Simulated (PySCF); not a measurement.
# AlI (SMILES [Al][I]): MP2/STO-3G

What is the vertical ionisation energy of AlI at MP2/STO-3G? The job is set up through a Python script.

The calculation is run with PySCF 2.14.0.

7 further runs of the same task are left out: 1 that didn't finish, 6 set aside as unsound or not needed.

### Step 1. The molecule

AlI has 2 atoms, charge 0, and is taken as a singlet. SMILES: `[Al][I]`. The bond length is the measured one.

Bond lengths: Al1–I2 2.537 Å.

### Step 2. The energy at MP2/STO-3G

The input, job.py:

```python
from pyscf import gto, scf, mp

mol = gto.M(
    atom='''
Al     0.000000     0.000000     0.000000
I      0.000000     0.000000     2.537102
''',
    max_memory=1860,
    spin=0,
    basis='sto-3g',
    verbose=4,
)

calc0 = scf.RHF(mol)
calc0.conv_tol = 1e-10
calc0.kernel()
if not calc0.converged:
    calc0 = calc0.newton().run(calc0.mo_coeff, calc0.mo_occ)

pt = mp.MP2(calc0, frozen=23).run()
e_final = pt.e_tot
print('Final energy', e_final)
```

Run with:

```bash
$ OMP_NUM_THREADS=1 python job.py
```

Output:

```text
PySCF version 2.14.0

[INPUT] num. atoms = 2
[INPUT] num. electrons = 66
[INPUT] charge = 0
[INPUT] spin (= nelec alpha-beta = 2S) = 0
[INPUT] symmetry False subgroup None
[INPUT] Mole.unit = angstrom
[INPUT] Symbol           X                Y                Z      unit          X                Y                Z       unit  Magmom
[INPUT]  1 Al     0.000000000000   0.000000000000   0.000000000000 AA    0.000000000000   0.000000000000   0.000000000000 Bohr   0.0
[INPUT]  2 I      0.000000000000   0.000000000000   2.537102000000 AA    0.000000000000   0.000000000000   4.794427930086 Bohr   0.0

nuclear repulsion = 143.708490365732
number of shells = 16
number of NR pGTOs = 108
number of NR cGTOs = 36
basis = sto-3g
ecp = {}

******** <class 'pyscf.scf.hf.RHF'> ********
method = RHF
initial guess = minao
damping factor = 0
level_shift factor = 0
DIIS = <class 'pyscf.scf.diis.CDIIS'>
diis_start_cycle = 1
diis_space = 8
diis_damp = 0
SCF conv_tol = 1e-10
SCF conv_tol_grad = None
SCF max_cycles = 50
direct_scf = True
direct_scf_tol = 1e-13
Set gradient conv threshold to 1e-05
Initial guess from minao.
init E= -7067.2841698605
  HOMO = -0.379951412206814  LUMO = 0.0718910947243233  gap/eV = 12.29526
cycle= 1 E= -7089.69399529059  delta_E= -22.4  |g|= 0.232  |ddm|= 1.74
  HOMO = -0.167919462473131  LUMO = 0.248530933741177  gap/eV = 11.33219
cycle= 2 E= -7089.74586638506  delta_E= -0.0519  |g|= 0.0408  |ddm|= 0.907
  HOMO = -0.189673461342562  LUMO = 0.300912154441326  gap/eV = 13.34951
cycle= 3 E= -7089.74709319295  delta_E= -0.00123  |g|= 0.00741  |ddm|= 0.142
  HOMO = -0.190305271180261  LUMO = 0.30044280723171  gap/eV = 13.35394
cycle= 4 E= -7089.74715508868  delta_E= -6.19e-05  |g|= 0.00191  |ddm|= 0.0299
  HOMO = -0.190417948175454  LUMO = 0.300201938100138  gap/eV = 13.35045
cycle= 5 E= -7089.74716012302  delta_E= -5.03e-06  |g|= 0.000291  |ddm|= 0.00959
  HOMO = -0.190341764537082  LUMO = 0.300258085117573  gap/eV = 13.34990
cycle= 6 E= -7089.74716022613  delta_E= -1.03e-07  |g|= 1.16e-05  |ddm|= 0.00141
  HOMO = -0.190347985352355  LUMO = 0.300258385559111  gap/eV = 13.35008
cycle= 7 E= -7089.74716022623  delta_E= -9.46e-11  |g|= 1.71e-06  |ddm|= 3.8e-05
  HOMO = -0.190346660011107  LUMO = 0.300258918664201  gap/eV = 13.35006
Extra cycle  E= -7089.74716022623  delta_E= -2.73e-12  |g|= 2.86e-07  |ddm|= 5.71e-06
converged SCF energy = -7089.74716022623

******** <class 'pyscf.mp.mp2.RMP2'> ********
nocc = 10, nmo = 13
frozen orbitals 23
E(RMP2) = -7089.77096989796  E_corr = -0.0238096717291648
E(SCS-RMP2) = -7089.77453755233  E_corr = -0.0273773261036066
E_corr(same-spin) = -0.00137801535160519
E_corr(oppo-spin) = -0.0224316563775596
Final energy -7089.770969897959
```

Run time: 0.68 s. Hardware: 1 thread of Arm Neoverse V2, shared host; peak memory 0.12 GiB.

### Step 3. The doublet cation at the same level

The input, calc.py:

```python
from pyscf import gto, scf, mp

system = gto.M(
    atom='''
Al     0.000000     0.000000     0.000000
I      0.000000     0.000000     4.794428
''',
    verbose=3,
    max_memory=1860,
    spin=1,
    charge=1,
    unit='bohr',
    basis='sto-3g',
)

myscf = scf.UHF(system)
myscf.conv_tol = 1e-10
myscf.kernel()
if not myscf.converged:
    myscf = myscf.newton().run(myscf.mo_coeff, myscf.mo_occ)

pt = mp.MP2(myscf, frozen=23).run()
energy = pt.e_tot
print('Final energy', energy)
```

Run with:

```bash
$ OMP_NUM_THREADS=1 python calc.py
```

Output:

```text
converged SCF energy = -7089.56823846888  <S^2> = 0.78600103  2S+1 = 2.0356827
E(UMP2) = -7089.58886125962  E_corr = -0.0206227907464205
E(SCS-UMP2) = -7089.59073270448  E_corr = -0.0224942355985396
Final energy -7089.5888612596245
```

It took 0.73 s on 1 thread of Arm Neoverse V2, shared host; peak memory 0.12 GiB.

### Step 4. What came out

Level: MP2/STO-3G, 23 core orbitals frozen.

| quantity | value |
| --- | --- |
| singlet AlI: total energy | -7089.77097 Eh |
| singlet AlI: dipole moment (Hartree–Fock density) | 5.42 D |
| singlet AlI: HOMO energy (Hartree–Fock orbitals) | -5.18 eV |
| singlet AlI: LUMO energy (Hartree–Fock orbitals) | 8.17 eV |
| singlet AlI: HOMO–LUMO gap (Hartree–Fock orbitals) | 13.35 eV |
| singlet AlI: correlation energy (23 core orbitals frozen) | -23.8 mEh |
| doublet cation: total energy | -7089.58886 Eh |
| doublet cation: HOMO energy (Hartree–Fock orbitals) (highest over α and β) | -13.13 eV |
| doublet cation: LUMO energy (Hartree–Fock orbitals) (lowest over α and β) | -4.55 eV |
| doublet cation: correlation energy (23 core orbitals frozen) | -20.6 mEh |
| doublet cation: ⟨S²⟩ of the reference determinant | 0.786 |
| vertical ionisation energy (to the doublet cation) | 4.955 eV |

Removing an electron at fixed nuclei costs 4.96 eV (114 kcal/mol). In a minimal basis such a difference can be off by several eV, whatever the method. Relativity is left out (singlet AlI) although the molecule holds a heavy atom. Relativity is left out (doublet cation) although the molecule holds a heavy atom.
